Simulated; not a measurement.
**SrSc3Zn: a trial structure relaxed**

The task: take a trial cell of SrSc3Zn to zero force and stress.

Method: DFT PBE, scalar-relativistic, plane waves, PAW.

### Step 1. The system as given

The structure is cubic, space group Pm-3m (No. 221). The conventional cell has a = 4.450 Å, b = 4.450 Å, c = 4.450 Å, α = 90.00°, β = 90.00°, γ = 90.00°. Sr (site symmetry m-3m) has 6 Sc at 2.23 Å as nearest neighbours. Sc (site symmetry 4/mmm) has 2 Sr at 2.23 Å as nearest neighbours. Around Zn (site symmetry m-3m) lie 12 Sc at 3.15 Å.

Structure file:

```xyz
5
Lattice="4.4505 0.0000 0.0000 0.0000 4.4505 0.0000 0.0000 0.0000 4.4505" Properties=species:S:1:pos:R:3 pbc="T T T"
Sr    2.2252    2.2252    2.2252
Sc    2.2252    2.2252    0.0000
Sc    0.0000    2.2252    2.2252
Sc    2.2252    0.0000    2.2252
Zn    0.0000    0.0000    0.0000
```

Recipe of the guess: species swapped into a database cell of NaWO3 (Pm-3m, No. 221), with Zn on the Na sites, Sr on the W sites and Sc on the O sites. The dimensions are guesses.

### Step 2. The guess as it stands, on a coarse mesh

Input file input.yaml:

```yaml
crystal:
  lattice:
    - [4.45049129, 0.0, 0.0]
    - [0.0, 4.45049129, 0.0]
    - [0.0, 0.0, 4.45049129]
  atoms:
    - { symbol: Sr, position: [0.5, 0.5, 0.5] }
    - { symbol: Sc, position: [0.5, 0.5, 0.0] }
    - { symbol: Sc, position: [0.0, 0.5, 0.5] }
    - { symbol: Sc, position: [0.5, 0.0, 0.5] }
    - { symbol: Zn, position: [0.0, 0.0, 0.0] }
basis:
  ecutwfc: 420
kpoints:
  mp_grid: { grid: [4, 4, 4] }
hamiltonian:
  xc: pbe
scf:
  occupations: { method: gaussian, width: 0.1 }
  lower_state_search: "off"
output:
  forces: true
  stress: true
  eigenvalues: true
```

Command:

```console
$ dft run input.yaml --threads 1 --pin off --max-ram 2560MiB --backend cpu --events-out ev --progress --plain --runs-dir out
```

Log, shortened:

```text
Warning: RAYON_NUM_THREADS=1 ignored (pool sized by the plan → 1); use --threads N
[...]
Pseudopotentials: kind: paw
Pseudopotential: Sr, paw, valence charge 10, recommended cutoff 420 eV (normal), Sr.paw
Pseudopotential: Sc, paw, valence charge 11, recommended cutoff 420 eV (normal), Sc.paw
Pseudopotential: Zn, paw, valence charge 12, recommended cutoff 420 eV (normal), Zn.paw
Functional definition: PBE
[...]
Crystal: 5 atoms, lattice volume = 88.150 Å³
Basis set: ecut = 420 eV, 1743 PW (Γ), exchange–correlation on 60×60×60 points (8 copies of the dense FFT grid, shifted against one another)
Bands: 33, of which v1, the nominal top of the filled ones, is band 28 counted from 1 (27 counted from 0)
Symmetry: 48 space group operations
Space group: Pm-3m (ITA 221), of the structure as read, at distance tolerance 4.5e-5 Å
k-points: 10 of 64
[...]
SCF iter   1: F=—  HF=-13260.946071 eV  |F-HF|=—  |Δ(HF+E_count)|=         —  Δρ=2.46e-2  dr2=9.65e-1  ethr=1.77e-3  ⟨swp⟩=7.0  Hψ=1576  notcnv=0
[...]
SCF iter   9: F=-13260.719608 eV  HF=-13260.719608 eV  |F-HF|=4.18e-10  |Δ(HF+E_count)|=   1.86e-8  Δρ=3.11e-6  dr2=7.44e-9  ethr=1.82e-10  ⟨swp⟩=8.3  Hψ=1358  notcnv=0
[...]
SCF converged after 9 iterations
Free energy (F): -13260.719608 eV
[...]
E sigma→0 (E₀):  -13260.712912 eV
Entropy (-TS):   -0.013392 eV (-2.678 meV/atom)
Fermi energy:    13.506239 eV
[...]
--- Forces (eV/Å), atoms counted from 1 ---
  atom   1  Sr     0.00000000     0.00000000    -0.00000000
  atom   2  Sc     0.00000000    -0.00000000    -0.00000000
  atom   3  Sc     0.00000000    -0.00000000    -0.00000000
  atom   4  Sc     0.00000000    -0.00000000    -0.00000000
  atom   5  Zn    -0.00000000     0.00000000     0.00000000
[...]
--- Stress (GPa, compression-positive) ---
       31.906438      -0.000000       0.000000
        0.000000      31.906438       0.000000
        0.000000       0.000000      31.906438
  P = ⅓ Tr σ = 31.9064 GPa (319.064 kbar)
--- Band table (eV; the first three rows and the last of 10) ---
[...]
```

Run time: 2.7 s. Hardware: 1 thread of Arm Neoverse V1, shared host; peak memory 0.35 GiB.

Read-out: pressure 31.9 GPa, largest force 0.00 eV/Å, gap on this mesh none (metal). A guess like this is first relaxed loosely on the coarse mesh.

### Step 3. Rough relaxation on the coarse mesh

Edit input.yaml of step 2 so:

```diff
@@ -24 +24,6 @@
   eigenvalues: true
+relax:
+  adjacent_minimum: "off"
+  f_tol: 0.04
+  max_steps: 70
+  cell: { stress_tol: 0.4 }
```

Command:

```console
$ dft run input.yaml --threads 1 --pin off --max-ram 2560MiB --backend cpu --events-out ev --progress --plain --runs-dir out
```

Log:

```text
Warning: RAYON_NUM_THREADS=1 ignored (pool sized by the plan → 1); use --threads N
Engine: dft, aarch64-unknown-linux-gnu
Pseudopotentials: kind: paw
Pseudopotential: Sr, paw, valence charge 10, recommended cutoff 420 eV (normal), Sr.paw
Pseudopotential: Sc, paw, valence charge 11, recommended cutoff 420 eV (normal), Sc.paw
Pseudopotential: Zn, paw, valence charge 12, recommended cutoff 420 eV (normal), Zn.paw
Functional definition: PBE
  parameter kappa = 0.804
  parameter beta = 0.06672455060314922
  exchange = pbe_x(kappa = kappa, mu = beta*pi^2/3)
  correlation = pbe_c(beta = beta)
Crystal: 5 atoms, lattice volume = 88.150 Å³
Basis set: ecut = 420 eV, 1743 PW (Γ), exchange–correlation on 60×60×60 points (8 copies of the dense FFT grid, shifted against one another)
Bands: 33, of which v1, the nominal top of the filled ones, is band 28 counted from 1 (27 counted from 0)
Symmetry: 48 space group operations
Space group: Pm-3m (ITA 221), of the structure as read, at distance tolerance 4.5e-5 Å
k-points: 10 of 64
Non-local potential: Sr, projectors of the file, l = 0: 3, l = 1: 2, l = 2: 2
Non-local potential: Sc, projectors of the file, l = 0: 3, l = 1: 2, l = 2: 3, l = 3: 1
Non-local potential: Zn, projectors of the file, l = 0: 2, l = 1: 2, l = 2: 3, l = 3: 1
PAW form: soft (Blöchl's): semilocal exchange-correlation on the pseudo side does not see the compensation charge
PAW one-centre angular grid: Sr, 110 points (default); XC on 64 Gauss nodes
PAW one-centre angular grid: Sc, 590 points (default); XC on 64 Gauss nodes
PAW one-centre angular grid: Zn, 590 points (default); XC on 64 Gauss nodes
Initial density: superposition of atomic densities (neutral atoms: chi_scale 0, normalization atom), corrected by the library's trained network
Initial wavefunctions: pseudopotential atomic-orbital guess
Functional: x = pbe(κ = 0.804, μ = 0.2195149727645171), c = pbe(β = 0.06672455060314922)
SCF iter   1: F=—  HF=-13260.946067 eV  |F-HF|=—  |Δ(HF+E_count)|=         —  Δρ=2.46e-2  dr2=9.65e-1  ethr=1.77e-3  ⟨swp⟩=7.0  Hψ=1576  notcnv=0
preconditioner: auto → Kerker (q_TF=auto, 2.522 Å⁻¹)  [metal: Δε(μ)=0.054 eV  Ē_g=8.702 eV  σ=0.100 eV  W_gap=0.29  n_scr=26 (ndim 8)  ℏωp=21.3 eV  f_vac=0.000  D(μ)=5.04/eV (n_scr^D=56)]
SCF iter   2: F=—  HF=-13260.789103 eV  |F-HF|=—  |Δ(HF+E_count)|=   1.57e-1  Δρ=1.35e-2  dr2=2.48e-1  ethr=1.76e-3  ⟨swp⟩=2.2  Hψ=563  notcnv=0  defer=5
preconditioner: auto → Resta (q_TF=auto, 2.522 Å⁻¹)  ε∞=7.4  [insulator: Δε(μ)=0.178 eV  Ē_g=8.429 eV  σ=0.100 eV  W_gap=0.73  n_scr=26 (ndim 8)  ℏωp=21.3 eV  f_vac=0.000  D(μ)=3.00/eV (n_scr^D=26)  ε∞_Penn≈7.4]
SCF iter   3: F=—  HF=-13260.741725 eV  |F-HF|=—  |Δ(HF+E_count)|=   4.74e-2  Δρ=7.64e-3  dr2=5.95e-2  ethr=4.50e-4  ⟨swp⟩=2.0  Hψ=488  notcnv=0  defer=5
SCF iter   4: F=—  HF=-13260.720818 eV  |F-HF|=—  |Δ(HF+E_count)|=   2.09e-2  Δρ=1.93e-3  dr2=3.43e-3  ethr=1.08e-4  ⟨swp⟩=2.0  Hψ=558  notcnv=0  defer=5
SCF iter   5: F=—  HF=-13260.720481 eV  |F-HF|=—  |Δ(HF+E_count)|=   3.37e-4  Δρ=6.65e-4  dr2=2.58e-4  ethr=6.23e-6  ⟨swp⟩=2.0  Hψ=439  notcnv=0  defer=5
SCF iter   6: F=—  HF=-13260.720476 eV  |F-HF|=—  |Δ(HF+E_count)|=   5.09e-6  Δρ=1.19e-4  dr2=1.35e-5  ethr=4.69e-7  ⟨swp⟩=2.0  Hψ=501  notcnv=0  defer=5
SCF iter   7: F=—  HF=-13260.719607 eV  |F-HF|=—  |Δ(HF+E_count)|=   8.69e-4  Δρ=4.77e-5  dr2=1.35e-6  ethr=2.46e-8  ⟨swp⟩=2.4  Hψ=579  notcnv=0  defer=5
SCF iter   8: F=—  HF=-13260.719608 eV  |F-HF|=—  |Δ(HF+E_count)|=   5.87e-7  Δρ=1.81e-5  dr2=2.11e-7  ethr=2.45e-9  ⟨swp⟩=2.4  Hψ=601  notcnv=0  defer=5
SCF iter   9: F=-13260.719608 eV  HF=-13260.719608 eV  |F-HF|=4.17e-10  |Δ(HF+E_count)|=   1.85e-8  Δρ=3.11e-6  dr2=7.44e-9  ethr=1.82e-10  ⟨swp⟩=8.3  Hψ=1367  notcnv=0
SCF 1 converged in 9 iterations: F = -13260.719608 eV  dr2 = 7.44e-9
relax step   1: F+E_penalty+E_count = -13260.71960784 eV  Δ(F+E_penalty+E_count) = +0.000e0 eV  max|allowed force component| = 1.834e-28 eV/Å  Δτ_max = 0.0000 Å  P = +31.906 GPa  Ω = 88.150 Å³  (9 SCF iters, dr2 threshold 1.00e-7 eV, accepted)
Crystal: 5 atoms, lattice volume = 101.681 Å³
Basis set: ecut = 420 eV, 1935 PW (Γ), exchange–correlation on 60×60×60 points (8 copies of the dense FFT grid, shifted against one another)
Initial density: handed on by an earlier stage of this run
Initial wavefunctions: those handed on with the density
iter 1 solved again at ethr=2.32e-3 eV; its pass at ethr=3.10e-3 eV (dr2=1.27e0 eV) is discarded
SCF iter   1: F=—  HF=-13262.930173 eV  |F-HF|=—  |Δ(HF+E_count)|=         —  Δρ=2.09e-2  dr2=1.27e0  ethr=2.32e-3  ⟨swp⟩=1.0  Hψ=1978  notcnv=0
preconditioner: auto → Resta (q_TF=auto, 2.463 Å⁻¹)  ε∞=6.6  [insulator: Δε(μ)=0.157 eV  Ē_g=8.375 eV  σ=0.100 eV  W_gap=0.64  n_scr=26 (ndim 8)  ℏωp=19.8 eV  f_vac=0.000  D(μ)=4.71/eV (n_scr^D=32)  ε∞_Penn≈6.6]
SCF iter   2: F=—  HF=-13262.662213 eV  |F-HF|=—  |Δ(HF+E_count)|=   2.68e-1  Δρ=8.01e-3  dr2=1.91e-1  ethr=2.31e-3  ⟨swp⟩=2.6  Hψ=507  notcnv=0
SCF iter   3: F=—  HF=-13262.607703 eV  |F-HF|=—  |Δ(HF+E_count)|=   5.45e-2  Δρ=5.55e-3  dr2=3.86e-2  ethr=3.47e-4  ⟨swp⟩=2.1  Hψ=557  notcnv=0  defer=5
SCF iter   4: F=—  HF=-13262.594619 eV  |F-HF|=—  |Δ(HF+E_count)|=   1.31e-2  Δρ=1.22e-3  dr2=1.16e-3  ethr=7.03e-5  ⟨swp⟩=2.0  Hψ=449  notcnv=0  defer=5
SCF iter   5: F=—  HF=-13262.594616 eV  |F-HF|=—  |Δ(HF+E_count)|=   2.87e-6  Δρ=2.85e-4  dr2=4.54e-5  ethr=2.11e-6  ⟨swp⟩=2.0  Hψ=659  notcnv=0  defer=5
SCF iter   6: F=—  HF=-13262.594437 eV  |F-HF|=—  |Δ(HF+E_count)|=   1.79e-4  Δρ=5.74e-5  dr2=3.48e-6  ethr=8.26e-8  ⟨swp⟩=2.0  Hψ=585  notcnv=0  defer=5
SCF iter   7: F=-13262.594436 eV  HF=-13262.594436 eV  |F-HF|=2.83e-8  |Δ(HF+E_count)|=   2.70e-7  Δρ=1.28e-5  dr2=9.36e-8  ethr=9.09e-10  ⟨swp⟩=9.8  Hψ=1802  notcnv=0
SCF 2 converged in 7 iterations: F = -13262.594436 eV  dr2 = 9.36e-8
relax step   2: F+E_penalty+E_count = -13262.59443634 eV  Δ(F+E_penalty+E_count) = -1.875e0 eV  max|allowed force component| = 1.756e-28 eV/Å  Δτ_max = 0.0000 Å  P = +14.641 GPa  Ω = 101.681 Å³  energy of the carried Pulay correction = -3.665e-3 eV  (7 SCF iters, dr2 threshold 5.00e-7 eV, accepted)
Crystal: 5 atoms, lattice volume = 116.826 Å³
Basis set: ecut = 420 eV, 2301 PW (Γ), exchange–correlation on 60×60×60 points (8 copies of the dense FFT grid, shifted against one another)
iter 1 solved again at ethr=1.96e-3 eV; its pass at ethr=3.10e-3 eV (dr2=1.08e0 eV) is discarded
SCF iter   1: F=—  HF=-13263.761028 eV  |F-HF|=—  |Δ(HF+E_count)|=         —  Δρ=1.71e-2  dr2=1.09e0  ethr=1.96e-3  ⟨swp⟩=1.0  Hψ=1881  notcnv=0
preconditioner: auto → Kerker (q_TF=auto, 2.406 Å⁻¹)  [metal: Δε(μ)=0.076 eV  Ē_g=8.017 eV  σ=0.100 eV  W_gap=0.41  n_scr=26 (ndim 8)  ℏωp=18.5 eV  f_vac=0.000  D(μ)=4.04/eV (n_scr^D=26)]
SCF iter   2: F=—  HF=-13263.584589 eV  |F-HF|=—  |Δ(HF+E_count)|=   1.76e-1  Δρ=8.72e-3  dr2=3.58e-1  ethr=1.96e-3  ⟨swp⟩=2.1  Hψ=474  notcnv=0
preconditioner: auto → Resta (q_TF=auto, 2.406 Å⁻¹)  ε∞=6.7  [insulator: Δε(μ)=0.118 eV  Ē_g=7.758 eV  σ=0.100 eV  W_gap=0.59  n_scr=26 (ndim 8)  ℏωp=18.5 eV  f_vac=0.000  D(μ)=2.67/eV (n_scr^D=18)  ε∞_Penn≈6.7]
SCF iter   3: F=—  HF=-13263.508278 eV  |F-HF|=—  |Δ(HF+E_count)|=   7.63e-2  Δρ=7.87e-3  dr2=6.61e-2  ethr=6.52e-4  ⟨swp⟩=2.2  Hψ=574  notcnv=0  defer=4
SCF iter   4: F=—  HF=-13263.477061 eV  |F-HF|=—  |Δ(HF+E_count)|=   3.12e-2  Δρ=1.22e-3  dr2=1.69e-3  ethr=1.20e-4  ⟨swp⟩=2.6  Hψ=463  notcnv=0  defer=4
SCF iter   5: F=—  HF=-13263.477374 eV  |F-HF|=—  |Δ(HF+E_count)|=   3.13e-4  Δρ=4.94e-4  dr2=1.96e-4  ethr=3.07e-6  ⟨swp⟩=2.0  Hψ=550  notcnv=0  defer=4
SCF iter   6: F=—  HF=-13263.477570 eV  |F-HF|=—  |Δ(HF+E_count)|=   1.96e-4  Δρ=9.14e-5  dr2=8.34e-6  ethr=3.56e-7  ⟨swp⟩=2.2  Hψ=561  notcnv=0  defer=4
SCF iter   7: F=—  HF=-13263.477573 eV  |F-HF|=—  |Δ(HF+E_count)|=   3.81e-6  Δρ=2.72e-5  dr2=9.27e-7  ethr=1.52e-8  ⟨swp⟩=2.0  Hψ=546  notcnv=0  defer=4
SCF iter   8: F=-13263.477573 eV  HF=-13263.477573 eV  |F-HF|=2.24e-8  |Δ(HF+E_count)|=   9.90e-8  Δρ=5.98e-6  dr2=4.05e-8  ethr=9.09e-10  ⟨swp⟩=9.5  Hψ=1669  notcnv=0
SCF 3 converged in 8 iterations: F = -13263.477573 eV  dr2 = 4.05e-8
relax step   3: F+E_penalty+E_count = -13263.47757333 eV  Δ(F+E_penalty+E_count) = -8.831e-1 eV  max|allowed force component| = 3.687e-29 eV/Å  Δτ_max = 0.0000 Å  P = +5.246 GPa  Ω = 116.826 Å³  energy of the carried Pulay correction = -7.198e-3 eV  (8 SCF iters, dr2 threshold 5.00e-7 eV, accepted)
[... 13 lines left out ...]
relax step   4: F+E_penalty+E_count = -13263.69467489 eV  Δ(F+E_penalty+E_count) = -2.171e-1 eV  max|allowed force component| = 1.735e-29 eV/Å  Δτ_max = 0.0000 Å  P = +1.723 GPa  Ω = 127.394 Å³  energy of the carried Pulay correction = -9.375e-3 eV  (7 SCF iters, dr2 threshold 5.00e-7 eV, accepted)
[... 12 lines left out ...]
relax step   5: F+E_penalty+E_count = -13263.72913758 eV  Δ(F+E_penalty+E_count) = -3.446e-2 eV  max|allowed force component| = 6.495e-30 eV/Å  Δτ_max = 0.0000 Å  P = -0.207 GPa  Ω = 135.495 Å³  energy of the carried Pulay correction = -1.091e-2 eV  (7 SCF iters, dr2 threshold 5.00e-7 eV, accepted)
[... 13 lines left out ...]
relax step   6: F+E_penalty+E_count = -13263.80050293 eV  Δ(F+E_penalty+E_count) = -7.137e-2 eV  max|allowed force component| = 1.722e-29 eV/Å  Δτ_max = 0.0000 Å  P = +0.846 GPa  Ω = 135.495 Å³  stress off target by 8.46e-1 GPa  SCF on the basis re-selected at this cell (its energy is not comparable with the rows above)  (8 SCF iters)
[... 13 lines left out ...]
relax step   7: F+E_penalty+E_count = -13263.81574200 eV  Δ(F+E_penalty+E_count) = -1.524e-2 eV  max|allowed force component| = 1.039e-29 eV/Å  Δτ_max = 0.0000 Å  P = +0.367 GPa  Ω = 139.742 Å³  energy of the carried Pulay correction = -6.187e-4 eV  (7 SCF iters, dr2 threshold 5.00e-7 eV, accepted)
iter 1 solved again at ethr=1.65e-6 eV; its pass at ethr=3.10e-3 eV (dr2=9.09e-4 eV) is discarded
SCF iter   1: F=—  HF=-13263.816178 eV  |F-HF|=—  |Δ(HF+E_count)|=         —  Δρ=1.77e-4  dr2=1.40e-6  ethr=1.65e-6  ⟨swp⟩=3.0  Hψ=2326  notcnv=0
eigensolver tolerance schedule: the retry pair's looser diagonalisation over-reported the residual by 649.94 of it (diagonalisation noise at 0.53 of the residual, at the tolerance the schedule requests for it); recorded, not acted on — ethr = c·dr2/N_el stays at c = 1.0e-1
preconditioner: auto → Kerker (q_TF=auto, 2.336 Å⁻¹)  [metal: Δε(μ)=0.025 eV  Ē_g=4.377 eV  σ=0.100 eV  W_gap=0.14  n_scr=26 (ndim 8)  ℏωp=15.1 eV  f_vac=0.000  D(μ)=7.28/eV (n_scr^D=80)]
SCF iter   2: F=—  HF=-13263.816251 eV  |F-HF|=—  |Δ(HF+E_count)|=   7.29e-5  Δρ=9.45e-5  dr2=1.09e-6  ethr=2.54e-9  ⟨swp⟩=2.7  Hψ=631  notcnv=0
SCF iter   3: F=—  HF=-13263.816326 eV  |F-HF|=—  |Δ(HF+E_count)|=   7.46e-5  Δρ=3.14e-5  dr2=8.04e-8  ethr=1.99e-9  ⟨swp⟩=2.0  Hψ=396  notcnv=0
SCF iter   4: F=—  HF=-13263.816336 eV  |F-HF|=—  |Δ(HF+E_count)|=   1.01e-5  Δρ=2.94e-6  dr2=1.07e-8  ethr=1.46e-10  ⟨swp⟩=2.0  Hψ=445  notcnv=0
iter 5 did not close the SCF: its close was put off for the readings that it lacked (scf_convergence_deferred on its scf_iter line)
SCF iter   5: F=-13263.816336 eV  HF=-13263.816336 eV  |F-HF|=7.15e-10  |Δ(HF+E_count)|=   4.56e-8  Δρ=1.19e-6  dr2=2.99e-9  ethr=1.94e-11  ⟨swp⟩=2.0  Hψ=405  notcnv=0
SCF iter   6: F=-13263.816336 eV  HF=-13263.816336 eV  |F-HF|=2.27e-10  |Δ(HF+E_count)|=  8.51e-10  Δρ=4.03e-7  dr2=3.53e-10  ethr=5.43e-12  ⟨swp⟩=3.0  Hψ=1053  notcnv=0
SCF 8 converged in 6 iterations: F = -13263.816336 eV  dr2 = 3.53e-10
relax step   8: F+E_penalty+E_count = -13263.81633590 eV  Δ(F+E_penalty+E_count) = -5.939e-4 eV  max|allowed force component| = 2.458e-29 eV/Å  Δτ_max = 0.0000 Å  P = +0.366 GPa  Ω = 139.742 Å³  stress off target by 3.66e-1 GPa  SCF on the basis re-selected at this cell (its energy is not comparable with the rows above)  (6 SCF iters)
basis re-selected at this cell: Δ(F+E_penalty+E_count) = -5.939e-4 eV, ΔP = -0.001 GPa vs the last step (what re-selecting the basis moved, of the pressure what is left beyond the Pulay correction that the steps carried, after the strain that the cell walked since its last selection, with what the two solves' SCF thresholds leave and, on support functions, any second-order correction that the steps lacked; it is no measure of the basis error at this ecutwfc). This SCF's stress stands 3.66e-1 GPa from its target on what of the cell is left free (relax.cell.stress_tol is 4.00e-1 GPa) and its largest allowed force component is 2.46e-29 eV/Å (relax.f_tol is 4.00e-2 eV/Å): within both
SCF converged after 6 iterations
Free energy (F): -13263.816336 eV
Harris-Foulkes:  -13263.816336 eV  (|F-HF|=2.27e-10)
Internal energy: -13263.779944 eV  (E = F + TS)
E sigma→0 (E₀):  -13263.798140 eV
Entropy (-TS):   -0.036392 eV (-7.278 meV/atom)
Fermi energy:    7.726590 eV
--- Per-component energies (eV) ---
  E_band       = -652.895935
  E_kinetic    = 1166.912659
  E_local      = -5529.873202  (includes V_loc(G=0)·N_el)
  E_nonlocal   = 1068.715273
  E_hartree    = 2015.283431
  E_xc         = -622.121863
  E_vxc        = -600.013061  (∫ρ·V_xc dr)
  E_paw        = -7391.456860  (= ΣΔE_a)
  E_vpaw       = -789.204571  (= ΣTr[D̂ρ^β])
  E_aug_tail   = -0.000298  (compensation charges beyond the density's cutoff)
  E_ewald      = -3971.239084
  E_smearing   = -0.036392  (= −TS)
  E_closure    = 0.000000  (closes the sum)
  Σ components = -13263.816336   (vs F -13263.816336, Δ=0.00e0)
--- Forces (eV/Å), atoms counted from 1 ---
  atom   1  Sr     0.00000000     0.00000000     0.00000000
  atom   2  Sc     0.00000000    -0.00000000     0.00000000
  atom   3  Sc     0.00000000    -0.00000000     0.00000000
  atom   4  Sc    -0.00000000     0.00000000    -0.00000000
  atom   5  Zn     0.00000000     0.00000000     0.00000000
  max |Σ_I F_I| component: 1.38e-29 eV/Å
--- Stress (GPa, compression-positive) ---
        0.365507       0.000000      -0.000000
       -0.000000       0.365507       0.000000
       -0.000000       0.000000       0.365507
  P = ⅓ Tr σ = 0.3655 GPa (3.655 kbar)
--- Band table (eV; the first three rows and the last of 10) ---
  k-point 0: bands = ["-42.3130", "-42.2937", "-42.2937", "-27.4352", "-21.1550", "-21.1550", "-21.1550", "-20.9175", "-20.9175", "-20.9175", "-20.9168", "-20.9168", "-20.9168", "-9.5744", "-9.5744", "-9.5744", "1.1119", "1.1119", "1.1195", "1.1195", "1.1195", "2.7480", "6.1656", "6.1656", "6.1656", "6.9143", "6.9143", "7.3057", "7.8726", "7.8726", "8.6928", "8.6928", "8.6928"]
  k-point 1: bands = ["-42.3104", "-42.2959", "-42.2937", "-27.4577", "-21.1511", "-21.1511", "-21.0771", "-20.9210", "-20.9208", "-20.9208", "-20.9178", "-20.9171", "-20.9171", "-9.7518", "-9.5811", "-9.5811", "1.1141", "1.1195", "1.1203", "1.1203", "1.1206", "3.1146", "6.0534", "6.2195", "6.3486", "6.3486", "7.0901", "7.7126", "7.8359", "7.9952", "8.4824", "8.4824", "9.1113"]
  k-point 2: bands = ["-42.3065", "-42.2994", "-42.2937", "-27.4800", "-21.1470", "-21.1470", "-20.9891", "-20.9346", "-20.9245", "-20.9245", "-20.9182", "-20.9171", "-20.9171", "-9.9258", "-9.5879", "-9.5879", "1.1163", "1.1211", "1.1211", "1.1217", "1.1268", "3.7979", "4.8576", "6.2773", "6.5463", "6.5463", "7.2612", "7.8595", "8.2798", "8.4959", "8.5162", "8.5162", "9.0459"]
  k-point 9: bands = ["-42.2993", "-42.2993", "-42.2993", "-27.5678", "-21.0351", "-21.0351", "-20.9615", "-20.9615", "-20.9615", "-20.8984", "-20.8887", "-20.8887", "-20.8887", "-9.9533", "-9.9533", "-9.9533", "1.1107", "1.1107", "1.1107", "1.1355", "1.1355", "4.5600", "6.7020", "6.7020", "6.7020", "7.1840", "7.1840", "7.1840", "8.5115", "8.5115", "8.5115", "9.0740", "9.7572"]
--- Relaxed structure (6 steps of the walk, 6 accepted, 2 SCFs on fresh bases) ---
  F+E_penalty+E_count = -13263.81633590 eV   max|allowed force component| = 2.458e-29 eV/Å   (the final SCF, on the basis selected at the relaxed cell)
  cell:  # Å, volume = 139.7420 Å³
    - [5.189302406202047, 1.9901276092001435e-33, -3.0814879110195774e-33]
    - [-1.0913603018194337e-33, 5.189302406202047, -1.0271626370065257e-33]
    - [-2.5679065925163146e-33, -1.0271626370065257e-33, 5.189302406202047]
  atoms:
    - { symbol: Sr, position: [0.5, 0.5, 0.5] }
    - { symbol: Sc, position: [0.5, 0.5, 4.38515409455525e-34] }
    - { symbol: Sc, position: [3.000368591007339e-34, 0.5, 0.5] }
    - { symbol: Sc, position: [0.5, -1.0270492484615845e-33, 0.5] }
    - { symbol: Zn, position: [-2.9888287118152177e-33, 1.269386711583172e-34, -3.115767382972179e-34] }
```

It took 26 s on 1 thread of Arm Neoverse V1, shared host; peak memory 0.4 GiB.

Step by step:

| step | energy from step 1 (eV/cell) | largest force component (eV/Å) | pressure (GPa) | volume (Å³) |
| --- | --- | --- | --- | --- |
| 1 | 0.0000 | 0.0000 | 31.91 | 88.15 |
| 2 | -1.8748 | 0.0000 | 14.64 | 101.68 |
| 3 | -2.7580 | 0.0000 | 5.25 | 116.83 |
| 4 | -2.9751 | 0.0000 | 1.72 | 127.39 |
| 5 | -3.0095 | 0.0000 | -0.21 | 135.50 |
| 6 | -3.0809 | 0.0000 | 0.85 | 135.50 |
| 7 | -3.0961 | 0.0000 | 0.37 | 139.74 |
| 8 | -3.0967 | 0.0000 | 0.37 | 139.74 |

Step 1 is the start. Steps 6, 8 each repeat the geometry before them on a plane-wave basis chosen anew, so the energy can jump there without any move.

|  | before | after | change |
| --- | --- | --- | --- |
| a (Å) | 4.450 | 5.189 | +16.6 % |
| b (Å) | 4.450 | 5.189 | +16.6 % |
| c (Å) | 4.450 | 5.189 | +16.6 % |
| volume (Å³/atom) | 17.63 | 27.95 | +58.5 % |
| shortest distance (Å) | 2.225 | 2.595 | +16.6 % |
| space group (0.01 Å) | Pm-3m | Pm-3m | same |

Forces and stress were held to the start's 48 operations: a distortion of lower symmetry was not tested.

[end of part 1 of 2]
